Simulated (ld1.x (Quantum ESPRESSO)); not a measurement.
**A TM potential for Lu, from input to tests**

Aim: build the potential from the settings below, then test how well it stands in for the atom: other configurations, scattering, ghost states and the plane-wave cutoff that it needs.

The numbers are computed with ld1.x (Quantum ESPRESSO) 7.5 (PBE, scalar-relativistic, spin-unpolarised reference atom).

### 1 Starting point

The settings as typed:

* element: lutetium (Lu, Z = 71)
* type: norm-conserving Troullier–Martins (Kleinman–Bylander form)
* frozen core: [Xe]
* valence charge: 17
* reference configuration: 4f14 5d1 6s2 6p0
* partial waves: 6s (bound): rc 2.95 bohr; 6p (bound, empty): rc 3.90 bohr; 5d (bound): rc 2.75 bohr; 4f (bound): rc 1.20 bohr
* local potential: all-electron potential smoothed inside 1.40 bohr (lloc = -2)
* core correction: a·sin(br)/r model core, default radius (core density twice the valence density)

The outer shells as boxes (Hund's rule for the drawing; the calculation is spin-unpolarised):

```
[Xe] core
4f [↑↓][↑↓][↑↓][↑↓][↑↓][↑↓][↑↓]
5d [↑ ][  ][  ][  ][  ]
6s [↑↓]
6p [  ][  ][  ]
```

An earlier all-electron run gives the scale for the radii.

All-electron outer shells of the reference configuration (PBE, scalar-relativistic, ld1.x):

```csv
shell,level (eV),outermost node (bohr),outermost maximum (bohr)
5s,-61.06,0.57,1.04
5p,-31.66,0.61,1.19
4f,-9.62,–,0.47
6s,-4.66,1.41,3.08
5d,-1.75,0.68,1.84
6p,-1.34,1.73,4.26
```

### 2 Generation

Lu.in

```
 &input
   title='Lu', zed=71., rel=1, dft='PBE', iswitch=3,
   config='[Xe] 4f14 5d1 6s2 6p0',
   nld=4, rlderiv=4.25, eminld=-3.0, emaxld=5.0, deld=0.02
 /
 &inputp
   pseudotype=2, tm=.true., lloc=-2, rcloc=1.40,
   nlcc=.true.,
   file_pseudopw='Lu.UPF', file_wfcaegen='ae.wfc', file_wfcncgen='nc.wfc', file_beta='beta', file_chi='chi'
 /
4
6S  1  0   2.00   0.00  2.95  2.95  0.0
6P  2  1   0.00   0.00  3.90  3.90  0.0
5D  3  2   1.00   0.00  2.75  2.75  0.0
4F  4  3  14.00   0.00  1.20  1.20  0.0
 &test
   configts(1)='4f14 5d1 6s2 6p0'
 /
```

Started as:

```
$ ld1.x < Lu.in > Lu.out
```

Output in Lu.out (without the banner and most projector matrices):

```text
     Program LD1 v.7.5
     --------------------------- All-electron run ----------------------------

     Lu
     scalar relativistic calculation

     atomic number is 71.00
     dft =PBE   lsd =0 sic =0 latt =0  beta=0.20 tr2=1.0E-14
     Exchange-correlation= PBE
                           (   1   4   3   4   0   0   0)
     mesh =1271 r(mesh) = 100.71756 a.u. xmin = -7.00 dx = 0.01250
     1 Ry =  13.60569312 eV, c = 137.03599908

     n l     nl                  e(Ry)          e(Ha)          e(eV)
     1 0     1S 1( 2.00)     -4648.5360     -2324.2680    -63246.5547
     2 0     2S 1( 2.00)      -791.2845      -395.6422    -10765.9736
     2 1     2P 1( 6.00)      -696.0548      -348.0274     -9470.3078
     3 0     3S 1( 2.00)      -179.3236       -89.6618     -2439.8215
     3 1     3P 1( 6.00)      -150.7516       -75.3758     -2051.0794
     4 0     4S 1( 2.00)       -35.6988       -17.8494      -485.7065
     4 1     4P 1( 6.00)       -26.3256       -13.1628      -358.1779
     3 2     3D 1(10.00)      -116.4756       -58.2378     -1584.7315
     5 0     5S 1( 2.00)        -4.4877        -2.2439       -61.0585
     5 1     5P 1( 6.00)        -2.3270        -1.1635       -31.6611
     4 2     4D 1(10.00)       -14.1055        -7.0527      -191.9148
     4 3     4F 1(14.00)        -0.7073        -0.3537        -9.6238
     5 2     5D 1( 1.00)        -0.1286        -0.0643        -1.7493
     6 0     6S 1( 2.00)        -0.3424        -0.1712        -4.6591
     6 1     6P 1( 0.00)        -0.0988        -0.0494        -1.3448

     final scf error:  8.3E-15 reached in  37 iterations

     Etot =  -29126.697660 Ry,  -14563.348830 Ha, -396288.910042 eV

     Ekin =   31830.985536 Ry,   15915.492768 Ha,  433082.621009 eV
     Encl =  -71781.075823 Ry,  -35890.537911 Ha, -976631.289685 eV
     Eh   =   11423.681959 Ry,    5711.840979 Ha,  155427.111063 eV
     Exc  =    -600.289331 Ry,    -300.144666 Ha,   -8167.352428 eV

     normalization and overlap integrals

     s(1S/1S) =  1.000000  <r> =   0.0193  <r2> =    0.0005  r(max) =   0.0121
     s(2S/2S) =  1.000000  <r> =   0.0818  <r2> =    0.0079  r(max) =   0.0689
     s(2P/2P) =  1.000000  <r> =   0.0729  <r2> =    0.0065  r(max) =   0.0564
     s(3S/3S) =  1.000000  <r> =   0.2126  <r2> =    0.0517  r(max) =   0.1969
     s(3P/3P) =  1.000000  <r> =   0.2123  <r2> =    0.0523  r(max) =   0.1920
     s(4S/4S) =  1.000000  <r> =   0.4779  <r2> =    0.2579  r(max) =   0.4437
     s(4P/4P) =  1.000000  <r> =   0.5078  <r2> =    0.2935  r(max) =   0.4664
     s(3D/3D) =  1.000000  <r> =   0.1925  <r2> =    0.0434  r(max) =   0.1572
     s(5S/5S) =  1.000000  <r> =   1.1711  <r2> =    1.5453  r(max) =   1.0380
     s(5P/5P) =  1.000000  <r> =   1.3946  <r2> =    2.2180  r(max) =   1.1910
     s(4D/4D) =  1.000000  <r> =   0.5475  <r2> =    0.3481  r(max) =   0.4782
     s(4F/4F) =  1.000000  <r> =   0.7246  <r2> =    0.7011  r(max) =   0.4664
     s(5D/5D) =  1.000000  <r> =   2.9304  <r2> =   11.0633  r(max) =   1.8447
     s(6S/6S) =  1.000000  <r> =   3.6444  <r2> =   15.1664  r(max) =   3.0797
     s(6P/6P) =  1.000000  <r> =   5.3952  <r2> =   33.9240  r(max) =   4.2623

     ------------------------ End of All-electron run ------------------------

     --------------------- Generating NC pseudopotential ---------------------

      Generating local potential from pseudized AE potential:
      Matching radius rcloc =   1.4000
      Enforcing V''(0)=0 (lloc=-2)

      Local pseudo, rcloc= 1.401 Estimated cut-off energy=    16.14 Ry

      Computing core charge for nlcc:

       r > 0.57 : true rho core
       r < 0.57 : rho core = a sin(br)/r    a= 103.33  b=   4.33

      Integrated core pseudo-charge :  28.32

      Wfc   6S  rcut= 2.966  Using Troullier-Martins method

      Wfc   6P  rcut= 3.905  Using Troullier-Martins method

      Wfc   5D  rcut= 2.752  Using Troullier-Martins method

      Wfc   4F  rcut= 1.206  Using Troullier-Martins method

     ------------------- End of pseudopotential generation -------------------

     [... the all-electron block is printed once more ...]


     Computing logarithmic derivative in   4.23587
     Computing logarithmic derivative in   4.23587
     Computing the partial wave expansion
     R is outside the sphere for l=    0 j= 0.00
     R is outside the sphere for l=    1 j= 0.00
     R is outside the sphere for l=    2 j= 0.00
     R is outside the sphere for l=    3 j= 0.00

     ---------------------- Testing the pseudopotential ----------------------

     Lu
     scalar relativistic calculation

     atomic number is 71.00   valence charge is 17.00
     dft =PBE   lsd =0 sic =0 latt =0  beta=0.20 tr2=1.0E-14
     mesh =1271 r(mesh) = 100.71756 xmin = -7.00 dx = 0.01250

     n l     nl             e AE (Ry)        e PS (Ry)    De AE-PS (Ry)
     4 3     4F   1(14.00)       -0.70733       -0.70733       -0.00000
     3 2     5D   1( 1.00)       -0.12857       -0.12857       -0.00000
     1 0     6S   1( 2.00)       -0.34244       -0.34244        0.00000
     2 1     6P   1( 0.00)       -0.09884       -0.09884        0.00000

     eps = 9.0E-15  iter =  9

     Etot =  -29126.697660 Ry,  -14563.348830 Ha, -396288.910042 eV
     Etotps =  -359.306204 Ry,    -179.653102 Ha,   -4888.609946 eV

     Ekin =     549.677348 Ry,     274.838674 Ha,    7478.741312 eV
     Encl =    -633.493704 Ry,    -316.746852 Ha,   -8619.120925 eV
     Ehrt =     267.555673 Ry,     133.777837 Ha,    3640.280386 eV
     Ecxc =    -139.116168 Ry,     -69.558084 Ha,   -1892.771895 eV
     (Ecc =     -85.180153 Ry,     -42.590076 Ha,   -1158.935020 eV)
     Epseu=    -403.929353 Ry,    -201.964677 Ha,   -5495.738825 eV

     ---------------------- End of pseudopotential test ----------------------
```

It took 2.3 s on 1 thread of Neoverse-V2, shared host. This counts the later configuration tests of the new file too.

All-electron and pseudo partial waves u(r) = r·R(r), from the program's wave files:

| r (bohr) | 5d AE | 5d PS |
| --- | --- | --- |
| 0.195 | 0.0617 | 0.0046 |
| 0.390 | -0.2304 | 0.0345 |
| 0.585 | -0.1184 | 0.1039 |
| 0.780 | 0.1153 | 0.2095 |
| 0.975 | 0.3140 | 0.3321 |
| 1.170 | 0.4503 | 0.4462 |
| 1.365 | 0.5328 | 0.5319 |
| 1.560 | 0.5760 | 0.5819 |
| 1.755 | 0.5927 | 0.6005 |
| 1.950 | 0.5922 | 0.5978 |
| 2.145 | 0.5812 | 0.5836 |
| 2.340 | 0.5639 | 0.5645 |
| 2.535 | 0.5432 | 0.5432 |
| 2.730 | 0.5207 | 0.5207 |
| 2.925 | 0.4975 | 0.4975 |
| 3.120 | 0.4739 | 0.4739 |
| 3.315 | 0.4503 | 0.4503 |
| 3.510 | 0.4269 | 0.4269 |
| 3.705 | 0.4037 | 0.4037 |
| 3.900 | 0.3810 | 0.3810 |
| 4.095 | 0.3589 | 0.3589 |
| 4.290 | 0.3375 | 0.3375 |
| 4.485 | 0.3168 | 0.3168 |
| 4.680 | 0.2970 | 0.2970 |
| 4.875 | 0.2781 | 0.2781 |
| 5.070 | 0.2602 | 0.2602 |

[end of part 1 of 2]
